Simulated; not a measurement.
# BPb: structure types compared, part 2 of 4

Aim: relax 2 candidate structures of BPb by the same steps and rank them by energy.

DFT PBE, scalar-relativistic, plane waves, PAW. Earlier steps stand in the parts before.

### Step 3. Relaxing cell and atoms (candidate A)


input.yaml reads:

```yaml
crystal:
  lattice:
    - [3.8973472713, 0.0, 0.0]
    - [-1.9486736356, 3.3752017443, 0.0]
    - [0.0, 0.0, 6.241467254]
  atoms:
    - { symbol: B, position: [0.3333333333, 0.6666666667, 0.0] }
    - { symbol: B, position: [0.6666666667, 0.3333333333, 0.5] }
    - { symbol: Pb, position: [0.3333333333, 0.6666666667, 0.3821] }
    - { symbol: Pb, position: [0.6666666667, 0.3333333333, 0.8821] }
basis:
  ecutwfc: 420
kpoints:
  mp_grid: { grid: [12, 12, 8] }
hamiltonian:
  xc: pbe
scf:
  occupations: { method: gaussian, width: 0.1 }
output:
  forces: true
  stress: true
  eigenvalues: true
  write_density: true
  write_potential: true
  elf: true
  volumetric_format: npy
relax:
  adjacent_minimum: "off"
  f_tol: 0.01
  max_steps: 80
  cell: { stress_tol: 0.05 }
```

Command:

```sh
$ dft run input.yaml --threads 1 --pin off --max-ram 2560MiB --backend cpu --events-out ev --progress --plain --runs-dir out
```

The log of the run:

```text
Warning: RAYON_NUM_THREADS=1 ignored (pool sized by the plan → 1); use --threads N
Engine: dft, aarch64-unknown-linux-gnu
Pseudopotentials: kind: paw
Pseudopotential: B, paw, valence charge 3, recommended cutoff 420 eV (normal), B.paw
Pseudopotential: Pb, paw, valence charge 14, recommended cutoff 420 eV (normal), Pb.paw
Functional definition: PBE
  parameter kappa = 0.804
  parameter beta = 0.06672455060314922
  exchange = pbe_x(kappa = kappa, mu = beta*pi^2/3)
  correlation = pbe_c(beta = beta)
Crystal: 4 atoms, lattice volume = 82.102 Å³
Basis set: ecut = 420 eV, 1641 PW (Γ), exchange–correlation on 54×54×90 points (8 copies of the dense FFT grid, shifted against one another)
Bands: 21, of which v1, the nominal top of the filled ones, is band 17 counted from 1 (16 counted from 0)
Symmetry: 12 space group operations
Space group: P63mc (ITA 186), of the structure as read, at distance tolerance 4.3e-5 Å
k-points: 95 of 1152 (time reversal used)
Non-local potential: B, projectors of the file, l = 0: 2, l = 1: 2, l = 2: 1
Non-local potential: Pb, projectors of the file, l = 0: 2, l = 1: 2, l = 2: 2, l = 3: 2
PAW form: soft (Blöchl's): semilocal exchange-correlation on the pseudo side does not see the compensation charge
PAW one-centre angular grid: B, 110 points (default); XC on 64 Gauss nodes
PAW one-centre angular grid: Pb, 590 points (default); XC on 64 Gauss nodes
Initial density: superposition of atomic densities (neutral atoms: chi_scale 0, normalization atom), corrected by the library's trained network
Initial wavefunctions: pseudopotential atomic-orbital guess
Functional: x = pbe(κ = 0.804, μ = 0.2195149727645171), c = pbe(β = 0.06672455060314922)
SCF iter   1: F=—  HF=-24119.875604 eV  |F-HF|=—  |Δ(HF+E_count)|=         —  Δρ=1.96e-3  dr2=2.42e-3  ethr=1.77e-3  ⟨swp⟩=6.2  Hψ=10346  notcnv=0
preconditioner: auto → Kerker (q_TF=auto, 2.355 Å⁻¹)  [metal: Δε(μ)=0.024 eV  Ē_g=14.655 eV  σ=0.100 eV  W_gap=0.14  n_scr=22 (ndim 8)  ℏωp=23.9 eV  f_vac=0.004  D(μ)=3.41/eV (n_scr^D=22)]
SCF iter   2: F=—  HF=-24119.873467 eV  |F-HF|=—  |Δ(HF+E_count)|=   2.14e-3  Δρ=1.11e-3  dr2=6.84e-4  ethr=7.10e-6  ⟨swp⟩=2.1  Hψ=4397  notcnv=0  defer=1
SCF iter   3: F=—  HF=-24119.873979 eV  |F-HF|=—  |Δ(HF+E_count)|=   5.13e-4  Δρ=5.54e-4  dr2=2.38e-4  ethr=2.01e-6  ⟨swp⟩=1.5  Hψ=2062  notcnv=0  defer=1
SCF iter   4: F=—  HF=-24119.874166 eV  |F-HF|=—  |Δ(HF+E_count)|=   1.87e-4  Δρ=1.20e-4  dr2=1.48e-5  ethr=7.01e-7  ⟨swp⟩=2.0  Hψ=2633  notcnv=0  defer=1
SCF iter   5: F=—  HF=-24119.874182 eV  |F-HF|=—  |Δ(HF+E_count)|=   1.63e-5  Δρ=3.07e-5  dr2=7.90e-7  ethr=4.35e-8  ⟨swp⟩=2.9  Hψ=3731  notcnv=0  defer=1
SCF iter   6: F=-24119.874183 eV  HF=-24119.874182 eV  |F-HF|=7.01e-8  |Δ(HF+E_count)|=   9.48e-8  Δρ=7.17e-6  dr2=5.04e-8  ethr=2.94e-10  ⟨swp⟩=11.1  Hψ=17106  notcnv=0
SCF 1 converged in 6 iterations: F = -24119.874183 eV  dr2 = 5.04e-8
relax step   1: F+E_penalty+E_count = -24119.87418251 eV  Δ(F+E_penalty+E_count) = +0.000e0 eV  max|allowed force component| = 1.312e-1 eV/Å  Δτ_max = 0.0000 Å  P = +1.935 GPa  Ω = 82.102 Å³  (6 SCF iters, dr2 threshold 1.00e-7 eV, accepted)
Crystal: 4 atoms, lattice volume = 85.339 Å³
Basis set: ecut = 420 eV, 1689 PW (Γ), exchange–correlation on 54×54×90 points (8 copies of the dense FFT grid, shifted against one another)
Initial density: handed on by an earlier stage of this run
Initial wavefunctions: those handed on with the density
iter 1 solved again at ethr=8.43e-5 eV; its pass at ethr=3.10e-3 eV (dr2=2.86e-2 eV) is discarded
SCF iter   1: F=—  HF=-24119.927314 eV  |F-HF|=—  |Δ(HF+E_count)|=         —  Δρ=4.99e-3  dr2=2.81e-2  ethr=8.43e-5  ⟨swp⟩=2.1  Hψ=13961  notcnv=0
preconditioner: auto → LDOS  [metal: Δε(μ)=0.022 eV  Ē_g=14.531 eV  σ=0.100 eV  W_gap=0.12  n_scr=22 (ndim 8)  ℏωp=23.4 eV  f_vac=0.010  D(μ)=2.63/eV (n_scr^D=22)  β→1.0]
SCF iter   2: F=—  HF=-24119.920470 eV  |F-HF|=—  |Δ(HF+E_count)|=   6.84e-3  Δρ=1.82e-3  dr2=3.29e-3  ethr=8.26e-5  ⟨swp⟩=2.9  Hψ=3745  notcnv=0
preconditioner: auto → Kerker (q_TF=auto, 2.340 Å⁻¹)  [metal: Δε(μ)=0.037 eV  Ē_g=14.482 eV  σ=0.100 eV  W_gap=0.20  n_scr=22 (ndim 8)  ℏωp=23.4 eV  f_vac=0.007  D(μ)=2.78/eV (n_scr^D=22)  β→0.5]
SCF iter   3: F=—  HF=-24119.919783 eV  |F-HF|=—  |Δ(HF+E_count)|=   6.87e-4  Δρ=5.63e-4  dr2=3.32e-4  ethr=9.68e-6  ⟨swp⟩=3.0  Hψ=3674  notcnv=0
SCF iter   4: F=—  HF=-24119.919777 eV  |F-HF|=—  |Δ(HF+E_count)|=   6.41e-6  Δρ=1.26e-4  dr2=1.86e-5  ethr=9.76e-7  ⟨swp⟩=3.0  Hψ=3668  notcnv=0
SCF iter   5: F=—  HF=-24119.919787 eV  |F-HF|=—  |Δ(HF+E_count)|=   9.74e-6  Δρ=3.60e-5  dr2=2.25e-6  ethr=5.48e-8  ⟨swp⟩=2.0  Hψ=2395  notcnv=0
SCF iter   6: F=-24119.919789 eV  HF=-24119.919789 eV  |F-HF|=1.81e-7  |Δ(HF+E_count)|=   2.06e-6  Δρ=1.20e-5  dr2=1.70e-7  ethr=1.18e-9  ⟨swp⟩=13.6  Hψ=17626  notcnv=0
SCF 2 converged in 6 iterations: F = -24119.919789 eV  dr2 = 1.70e-7
relax step   2: F+E_penalty+E_count = -24119.91978889 eV  Δ(F+E_penalty+E_count) = -4.561e-2 eV  max|allowed force component| = 2.262e-1 eV/Å  Δτ_max = 0.0312 Å  P = -0.732 GPa  Ω = 85.339 Å³  energy of the carried Pulay correction = -1.187e-3 eV  (6 SCF iters, dr2 threshold 4.00e-7 eV, accepted)
Crystal: 4 atoms, lattice volume = 86.491 Å³
Basis set: ecut = 420 eV, 1679 PW (Γ), exchange–correlation on 54×54×90 points (8 copies of the dense FFT grid, shifted against one another)
iter 1 solved again at ethr=7.33e-5 eV; its pass at ethr=3.10e-3 eV (dr2=2.49e-2 eV) is discarded
SCF iter   1: F=—  HF=-24119.938292 eV  |F-HF|=—  |Δ(HF+E_count)|=         —  Δρ=6.11e-3  dr2=2.48e-2  ethr=7.33e-5  ⟨swp⟩=1.2  Hψ=14697  notcnv=0
preconditioner: auto → Kerker (q_TF=auto, 2.335 Å⁻¹)  [metal: Δε(μ)=0.043 eV  Ē_g=14.418 eV  σ=0.100 eV  W_gap=0.23  n_scr=22 (ndim 8)  ℏωp=23.3 eV  f_vac=0.004  D(μ)=2.05/eV (n_scr^D=10)]
SCF iter   2: F=—  HF=-24119.934621 eV  |F-HF|=—  |Δ(HF+E_count)|=   3.67e-3  Δρ=3.41e-3  dr2=8.49e-3  ethr=7.28e-5  ⟨swp⟩=1.1  Hψ=2001  notcnv=0
SCF iter   3: F=—  HF=-24119.933532 eV  |F-HF|=—  |Δ(HF+E_count)|=   1.09e-3  Δρ=5.68e-4  dr2=4.28e-4  ethr=2.50e-5  ⟨swp⟩=2.8  Hψ=3501  notcnv=0
SCF iter   4: F=—  HF=-24119.933581 eV  |F-HF|=—  |Δ(HF+E_count)|=   4.86e-5  Δρ=1.61e-4  dr2=3.61e-5  ethr=1.26e-6  ⟨swp⟩=2.9  Hψ=3529  notcnv=0
SCF iter   5: F=—  HF=-24119.933607 eV  |F-HF|=—  |Δ(HF+E_count)|=   2.67e-5  Δρ=4.85e-5  dr2=3.22e-6  ethr=1.06e-7  ⟨swp⟩=2.0  Hψ=2598  notcnv=0
SCF iter   6: F=-24119.933610 eV  HF=-24119.933610 eV  |F-HF|=2.30e-7  |Δ(HF+E_count)|=   2.94e-6  Δρ=1.58e-5  dr2=2.94e-7  ethr=1.18e-9  ⟨swp⟩=13.4  Hψ=17670  notcnv=0
SCF 3 converged in 6 iterations: F = -24119.933610 eV  dr2 = 2.94e-7
relax step   3: F+E_penalty+E_count = -24119.93361048 eV  Δ(F+E_penalty+E_count) = -1.382e-2 eV  max|allowed force component| = 3.205e-2 eV/Å  Δτ_max = 0.0663 Å  P = -2.058 GPa  Ω = 86.491 Å³  energy of the carried Pulay correction = -1.599e-3 eV  (6 SCF iters, dr2 threshold 4.00e-7 eV, accepted)
Crystal: 4 atoms, lattice volume = 84.719 Å³
Basis set: ecut = 420 eV, 1631 PW (Γ), exchange–correlation on 54×54×90 points (8 copies of the dense FFT grid, shifted against one another)
iter 1 solved again at ethr=2.58e-5 eV; its pass at ethr=3.10e-3 eV (dr2=8.78e-3 eV) is discarded
SCF iter   1: F=—  HF=-24119.958050 eV  |F-HF|=—  |Δ(HF+E_count)|=         —  Δρ=2.86e-3  dr2=8.73e-3  ethr=2.58e-5  ⟨swp⟩=1.3  Hψ=14191  notcnv=0
preconditioner: auto → Kerker (q_TF=auto, 2.343 Å⁻¹)  [metal: Δε(μ)=0.036 eV  Ē_g=14.462 eV  σ=0.100 eV  W_gap=0.20  n_scr=22 (ndim 8)  ℏωp=23.5 eV  f_vac=0.001  D(μ)=1.97/eV (n_scr^D=10)]
SCF iter   2: F=—  HF=-24119.956077 eV  |F-HF|=—  |Δ(HF+E_count)|=   1.97e-3  Δρ=1.50e-3  dr2=2.25e-3  ethr=2.57e-5  ⟨swp⟩=1.9  Hψ=2253  notcnv=0
SCF iter   3: F=—  HF=-24119.955610 eV  |F-HF|=—  |Δ(HF+E_count)|=   4.67e-4  Δρ=3.04e-4  dr2=1.09e-4  ethr=6.61e-6  ⟨swp⟩=2.0  Hψ=2472  notcnv=0
SCF iter   4: F=—  HF=-24119.955640 eV  |F-HF|=—  |Δ(HF+E_count)|=   2.98e-5  Δρ=8.74e-5  dr2=1.23e-5  ethr=3.20e-7  ⟨swp⟩=2.1  Hψ=2628  notcnv=0
SCF iter   5: F=—  HF=-24119.955647 eV  |F-HF|=—  |Δ(HF+E_count)|=   7.57e-6  Δρ=3.09e-5  dr2=1.36e-6  ethr=3.62e-8  ⟨swp⟩=2.0  Hψ=2678  notcnv=0
SCF iter   6: F=-24119.955649 eV  HF=-24119.955649 eV  |F-HF|=8.18e-8  |Δ(HF+E_count)|=   1.27e-6  Δρ=7.92e-6  dr2=8.09e-8  ethr=1.18e-9  ⟨swp⟩=13.0  Hψ=17013  notcnv=0
SCF 4 converged in 6 iterations: F = -24119.955649 eV  dr2 = 8.09e-8
relax step   4: F+E_penalty+E_count = -24119.95564885 eV  Δ(F+E_penalty+E_count) = -2.204e-2 eV  max|allowed force component| = 7.601e-2 eV/Å  Δτ_max = 0.0224 Å  P = -0.663 GPa  Ω = 84.719 Å³  energy of the carried Pulay correction = -9.635e-4 eV  (6 SCF iters, dr2 threshold 4.00e-7 eV, accepted)
Crystal: 4 atoms, lattice volume = 83.750 Å³
iter 1 solved again at ethr=5.56e-6 eV; its pass at ethr=3.10e-3 eV (dr2=1.89e-3 eV) is discarded
SCF iter   1: F=—  HF=-24119.959413 eV  |F-HF|=—  |Δ(HF+E_count)|=         —  Δρ=1.38e-3  dr2=1.89e-3  ethr=5.56e-6  ⟨swp⟩=2.0  Hψ=13008  notcnv=0
preconditioner: auto → Kerker (q_TF=auto, 2.348 Å⁻¹)  [metal: Δε(μ)=0.025 eV  Ē_g=14.522 eV  σ=0.100 eV  W_gap=0.14  n_scr=22 (ndim 8)  ℏωp=23.7 eV  f_vac=0.001  D(μ)=2.10/eV (n_scr^D=22)]
SCF iter   2: F=—  HF=-24119.958999 eV  |F-HF|=—  |Δ(HF+E_count)|=   4.13e-4  Δρ=7.30e-4  dr2=5.14e-4  ethr=5.55e-6  ⟨swp⟩=1.9  Hψ=2213  notcnv=0
SCF iter   3: F=—  HF=-24119.958887 eV  |F-HF|=—  |Δ(HF+E_count)|=   1.12e-4  Δρ=1.31e-4  dr2=2.05e-5  ethr=1.51e-6  ⟨swp⟩=2.0  Hψ=2460  notcnv=0
SCF iter   4: F=—  HF=-24119.958897 eV  |F-HF|=—  |Δ(HF+E_count)|=   9.78e-6  Δρ=3.79e-5  dr2=2.02e-6  ethr=6.02e-8  ⟨swp⟩=2.2  Hψ=2863  notcnv=0
SCF iter   5: F=-24119.958898 eV  HF=-24119.958898 eV  |F-HF|=1.40e-7  |Δ(HF+E_count)|=   1.18e-6  Δρ=1.23e-5  dr2=1.74e-7  ethr=1.18e-9  ⟨swp⟩=13.3  Hψ=17406  notcnv=0
SCF 5 converged in 5 iterations: F = -24119.958898 eV  dr2 = 1.74e-7
relax step   5: F+E_penalty+E_count = -24119.95889849 eV  Δ(F+E_penalty+E_count) = -3.250e-3 eV  max|allowed force component| = 1.631e-2 eV/Å  Δτ_max = 0.0104 Å  P = -0.037 GPa  Ω = 83.750 Å³  energy of the carried Pulay correction = -6.102e-4 eV  (5 SCF iters, dr2 threshold 4.00e-7 eV, accepted)
Crystal: 4 atoms, lattice volume = 83.761 Å³
iter 1 solved again at ethr=3.14e-7 eV; its pass at ethr=3.10e-3 eV (dr2=1.07e-4 eV) is discarded
SCF iter   1: F=—  HF=-24119.959010 eV  |F-HF|=—  |Δ(HF+E_count)|=         —  Δρ=3.30e-4  dr2=5.88e-5  ethr=3.14e-7  ⟨swp⟩=2.9  Hψ=12360  notcnv=0
preconditioner: auto → Kerker (q_TF=auto, 2.348 Å⁻¹)  [metal: Δε(μ)=0.015 eV  Ē_g=14.539 eV  σ=0.100 eV  W_gap=0.08  n_scr=22 (ndim 8)  ℏωp=23.7 eV  f_vac=0.002  D(μ)=2.05/eV (n_scr^D=10)]
SCF iter   2: F=—  HF=-24119.959006 eV  |F-HF|=—  |Δ(HF+E_count)|=   4.63e-6  Δρ=1.86e-4  dr2=2.14e-5  ethr=1.73e-7  ⟨swp⟩=1.7  Hψ=2966  notcnv=0
SCF iter   3: F=—  HF=-24119.959004 eV  |F-HF|=—  |Δ(HF+E_count)|=   2.00e-6  Δρ=2.61e-5  dr2=8.30e-7  ethr=6.30e-8  ⟨swp⟩=2.6  Hψ=3520  notcnv=0
SCF iter   4: F=—  HF=-24119.959001 eV  |F-HF|=—  |Δ(HF+E_count)|=   2.11e-6  Δρ=8.58e-6  dr2=9.03e-8  ethr=2.44e-9  ⟨swp⟩=2.5  Hψ=2926  notcnv=0
SCF iter   5: F=-24119.959001 eV  HF=-24119.959001 eV  |F-HF|=5.33e-9  |Δ(HF+E_count)|=   5.28e-8  Δρ=2.43e-6  dr2=7.73e-9  ethr=4.89e-11  ⟨swp⟩=11.7  Hψ=15573  notcnv=0
SCF 6 converged in 5 iterations: F = -24119.959001 eV  dr2 = 7.73e-9
relax step   6: F+E_penalty+E_count = -24119.95900148 eV  Δ(F+E_penalty+E_count) = -1.030e-4 eV  max|allowed force component| = 4.189e-3 eV/Å  Δτ_max = 0.0035 Å  P = -0.016 GPa  Ω = 83.761 Å³  energy of the carried Pulay correction = -6.142e-4 eV  (5 SCF iters, dr2 threshold 1.66e-8 eV, accepted)
Initial wavefunctions: pseudopotential atomic-orbital guess (no wavefunctions were taken with the density)
iter 1 solved again at ethr=4.21e-7 eV; its pass at ethr=3.10e-3 eV (dr2=1.43e-4 eV) is discarded
SCF iter   1: F=—  HF=-24119.960307 eV  |F-HF|=—  |Δ(HF+E_count)|=         —  Δρ=9.67e-5  dr2=9.48e-7  ethr=4.21e-7  ⟨swp⟩=4.2  Hψ=16526  notcnv=0
preconditioner: auto → Kerker (q_TF=auto, 2.348 Å⁻¹)  [metal: Δε(μ)=0.016 eV  Ē_g=14.539 eV  σ=0.100 eV  W_gap=0.09  n_scr=22 (ndim 8)  ℏωp=23.7 eV  f_vac=0.002  D(μ)=2.05/eV (n_scr^D=10)]
SCF iter   2: F=—  HF=-24119.960320 eV  |F-HF|=—  |Δ(HF+E_count)|=   1.26e-5  Δρ=5.19e-5  dr2=2.61e-7  ethr=2.79e-9  ⟨swp⟩=2.1  Hψ=2942  notcnv=0
SCF iter   3: F=—  HF=-24119.960324 eV  |F-HF|=—  |Δ(HF+E_count)|=   3.88e-6  Δρ=3.66e-6  dr2=3.11e-9  ethr=7.66e-10  ⟨swp⟩=2.9  Hψ=3832  notcnv=0
SCF iter   4: F=—  HF=-24119.960324 eV  |F-HF|=—  |Δ(HF+E_count)|=   1.06e-8  Δρ=6.19e-7  dr2=4.55e-10  ethr=9.14e-12  ⟨swp⟩=2.0  Hψ=2686  notcnv=0
SCF iter   5: F=—  HF=-24119.960324 eV  |F-HF|=—  |Δ(HF+E_count)|=  4.37e-10  Δρ=2.15e-7  dr2=5.57e-11  ethr=1.34e-12  ⟨swp⟩=2.3  Hψ=2906  notcnv=0
SCF iter   6: F=-24119.960324 eV  HF=-24119.960324 eV  |F-HF|=7.28e-12  |Δ(HF+E_count)|=  5.09e-11  Δρ=3.81e-8  dr2=1.29e-12  ethr=1.00e-12  ⟨swp⟩=8.4  Hψ=11409  notcnv=0
SCF 7 converged in 6 iterations: F = -24119.960324 eV  dr2 = 1.29e-12
relax step   7: F+E_penalty+E_count = -24119.96032368 eV  Δ(F+E_penalty+E_count) = -1.322e-3 eV  max|allowed force component| = 4.389e-3 eV/Å  Δτ_max = 0.0000 Å  P = -0.005 GPa  Ω = 83.761 Å³  stress off target by 2.74e-2 GPa  SCF on the basis re-selected at this cell (its energy is not comparable with the rows above)  (6 SCF iters)
basis re-selected at this cell: Δ(F+E_penalty+E_count) = -1.322e-3 eV, ΔP = +0.011 GPa vs the last step (what re-selecting the basis moved, of the pressure what is left beyond the Pulay correction that the steps carried, after the strain that the cell walked since its last selection, with what the two solves' SCF thresholds leave and, on support functions, any second-order correction that the steps lacked; it is no measure of the basis error at this ecutwfc). This SCF's stress stands 2.74e-2 GPa from its target on what of the cell is left free (relax.cell.stress_tol is 5.00e-2 GPa) and its largest allowed force component is 4.39e-3 eV/Å (relax.f_tol is 1.00e-2 eV/Å): within both
SCF converged after 6 iterations
Free energy (F): -24119.960324 eV
Harris-Foulkes:  -24119.960324 eV  (|F-HF|=7.28e-12)
Internal energy: -24119.950079 eV  (E = F + TS)
E sigma→0 (E₀):  -24119.955202 eV
Entropy (-TS):   -0.010244 eV (-2.561 meV/atom)
Fermi energy:    8.307499 eV
--- Per-component energies (eV) ---
  E_band       = -101.917324
  E_kinetic    = 667.805361
  E_local      = -2341.175189  (includes V_loc(G=0)·N_el)
  E_nonlocal   = 726.778954
  E_hartree    = 934.492683
  E_xc         = -498.620162
  E_vxc        = -332.682287  (∫ρ·V_xc dr)
  E_paw        = -20978.384167  (= ΣΔE_a)
  E_vpaw       = -691.629586  (= ΣTr[D̂ρ^β])
  E_aug_tail   = 0.000092  (compensation charges beyond the density's cutoff)
  E_ewald      = -2630.847652
  E_smearing   = -0.010244  (= −TS)
  E_closure    = 0.000000  (closes the sum)
  Σ components = -24119.960324   (vs F -24119.960324, Δ=0.00e0)
--- Forces (eV/Å), atoms counted from 1 ---
  atom   1  B      0.00000000     0.00000000     0.00438858
  atom   2  B      0.00000000     0.00000000     0.00438858
  atom   3  Pb    -0.00000000     0.00000000    -0.00438859
  atom   4  Pb    -0.00000000    -0.00000000    -0.00438859
  max |Σ_I F_I| component: 1.56e-8 eV/Å
--- Stress (GPa, compression-positive) ---
       -0.021393       0.000000       0.000000
        0.000000      -0.021393      -0.000000
        0.000000      -0.000000       0.027386
  P = ⅓ Tr σ = -0.0051 GPa (-0.051 kbar)
--- Band table (eV; the first three rows and the last of 95) ---
  k-point 0: bands = ["-7.9319", "-7.9259", "-7.9220", "-7.9220", "-7.9001", "-7.9001", "-7.7755", "-7.7755", "-7.7171", "-7.7171", "-3.1308", "-0.8680", "2.2583", "8.9387", "8.9387", "9.5701", "10.4214", "10.4214", "10.6641", "11.3552", "13.7091"]
  k-point 1: bands = ["-7.9314", "-7.9258", "-7.9216", "-7.9216", "-7.9013", "-7.9013", "-7.7729", "-7.7729", "-7.7190", "-7.7190", "-3.0808", "-1.0534", "2.5464", "8.8521", "8.9815", "8.9815", "10.3409", "10.3409", "11.2245", "11.3879", "13.7885"]
  k-point 2: bands = ["-7.9300", "-7.9257", "-7.9202", "-7.9202", "-7.9045", "-7.9045", "-7.7656", "-7.7656", "-7.7245", "-7.7245", "-2.9312", "-1.4685", "3.2670", "7.7050", "9.1071", "9.1071", "10.1298", "10.1298", "11.4845", "11.8240", "13.7610"]
  k-point 94: bands = ["-7.9546", "-7.9546", "-7.8463", "-7.8463", "-7.8261", "-7.8261", "-7.7693", "-7.7693", "-7.7381", "-7.7381", "0.3409", "0.3409", "2.7121", "2.7121", "5.6586", "5.6586", "7.7660", "7.7660", "11.6700", "11.6700", "13.7838"]
--- Relaxed structure (6 steps of the walk, 6 accepted, 1 SCFs on fresh bases) ---
  F+E_penalty+E_count = -24119.96032368 eV   max|allowed force component| = 4.389e-3 eV/Å   (the final SCF, on the basis selected at the relaxed cell)
  cell:  # Å, volume = 83.7608 Å³
    - [3.8256866621835974, -2.833684442546302e-11, -1.169851639627303e-17]
    - [-1.9128433310672586, 3.3131418363844594, 7.151445427272222e-18]
    - [-1.8734770582418742e-17, 2.408021672601533e-18, 6.608321023134237]
  atoms:
    - { symbol: B, position: [0.33333333333333337, 0.6666666666666666, 0.013149287760387714] }
    - { symbol: B, position: [0.6666666666666667, 0.3333333333333333, 0.5131492877603878] }
    - { symbol: Pb, position: [0.33333333333333337, 0.6666666666666666, 0.3689507122396122] }
    - { symbol: Pb, position: [0.6666666666666667, 0.3333333333333333, 0.8689507122396121] }
```

Wall time 1.8 min (1 thread of Arm Neoverse V2, shared host); peak memory 0.42 GiB.

The steps of the relaxation:

```csv
step,E - E(step 1) (eV/cell),largest force component (eV/Å),pressure (GPa),volume (Å³)
1,0.0000,0.1312,1.94,82.10
2,-0.0456,0.2262,-0.73,85.34
3,-0.0594,0.0320,-2.06,86.49
4,-0.0815,0.0760,-0.66,84.72
5,-0.0847,0.0163,-0.04,83.75
6,-0.0848,0.0042,-0.02,83.76
7,-0.0861,0.0044,-0.01,83.76
```

Step 1 is the start. Step 7 repeats the geometry before it on a plane-wave basis chosen anew for that cell, so its energy need not be comparable with the rows above.

|  | before | after | change |
| --- | --- | --- | --- |
| a (Å) | 3.897 | 3.826 | -1.8 % |
| b (Å) | 3.897 | 3.826 | -1.8 % |
| c (Å) | 6.241 | 6.608 | +5.9 % |
| volume (Å³/atom) | 20.53 | 20.94 | +2.0 % |
| shortest distance (Å) | 2.367 | 2.351 | -0.7 % |
| space group (0.01 Å) | P6_3mc | P6_3mc | same |

Forces and stress were held to the start's 12 operations: a distortion of lower symmetry was not tested.

Density in a lattice plane of the grid's cell (edges 3.83 and 6.61 Å, at 0.333 of the third edge), which holds B and Pb.

Ten even steps from ' ' (0.04 e/Å³) to '@' (9.12 e/Å³):
```
              ..::==--::..  
              ::**%%%%==..  
            ..::**@@@@++::  
              ..--++==::..  
                ........    
                            
                            
                            
                            
                            
                            
                            
                            
                            
                            
                            
                            
                            
                            
                  ....      
```
Columns run along the first of these edges and rows up along the second, over one cell in 14 and 20 even steps from the bottom left corner. Atoms in the plane (fractional): B at (0.67, 0.51), Pb at (0.67, 0.87).

ELF in the same plane.

Ten even steps from ' ' (0.00) to '@' (0.79):
```
++********======--..::--====
==++++++++====--      ..====
==--------====--      ..====
--::..::--======::....--====
--..  ..::--======----======
::..    ..--==++++++++++++==
::..    ..--**%%@@@@@@@@##++
==::....::++##@@@@@@@@@@%%**
++--::::==**%%%%==..::++%%##
**==----==**%%%%--    ==@@%%
++==----==**%%@@##==++%%@@##
============**%%@@%%%%@@%%**
==============**######**++==
--========------------------
----====--::..............::
::--------::..            ..
::--====--::..          ....
==++++++==--::::::::::::::--
++******++++================
****##****++======++++======
```
Columns run along the first of these edges and rows up along the second, over one cell in 14 and 20 even steps from the bottom left corner. Atoms in the plane (fractional): B at (0.67, 0.51), Pb at (0.67, 0.87).

Both are smooth fields of the valence electrons: close to the nuclei they are not physical.

The highest ELF values outside the cores: 0.84 in the shell around B, 0.7 Å from B; 0.80 on the B–Pb line, 0.8 Å from B.

### Step 4. The same system, input altered

input.yaml reads:

```yaml
crystal:
  lattice:
    - [3.8256866622, 0.0, 0.0]
    - [-1.9128433311, 3.3131418364, 0.0]
    - [0.0, 0.0, 6.6083210231]
  atoms:
    - { symbol: B, position: [0.3333333333, 0.6666666667, 0.0131492878] }
    - { symbol: B, position: [0.6666666667, 0.3333333333, 0.5131492878] }
    - { symbol: Pb, position: [0.3333333333, 0.6666666667, 0.3689507122] }
    - { symbol: Pb, position: [0.6666666667, 0.3333333333, 0.8689507122] }
basis:
  ecutwfc: 420
kpoints:
  mp_grid: { grid: [12, 12, 8] }
hamiltonian:
  xc: pbe
  hubbard: { sites: [{ species: Pb, l: f, u_eff: 4.0 }] }
scf:
  occupations: { method: gaussian, width: 0.1 }
  max_iter: 50
output:
  forces: true
  eigenvalues: true
  stress: true
```

Command:

```sh
$ dft run input.yaml --threads 1 --pin off --max-ram 2560MiB --backend cpu --events-out ev --progress --plain --runs-dir out
```

The log of the run:

```text
Error: inconsistent input (hamiltonian.hubbard.sites[].l, hamiltonian.hubbard.sites[].shell): hamiltonian.hubbard: the Pb pseudopotential carries no l=3 pseudo-atomic shell — pick an l its table provides
```

It took 0.09 s on 1 thread of Arm Neoverse V2, shared host; peak memory 0.079 GiB.

(Continued in part 3 of 4.)
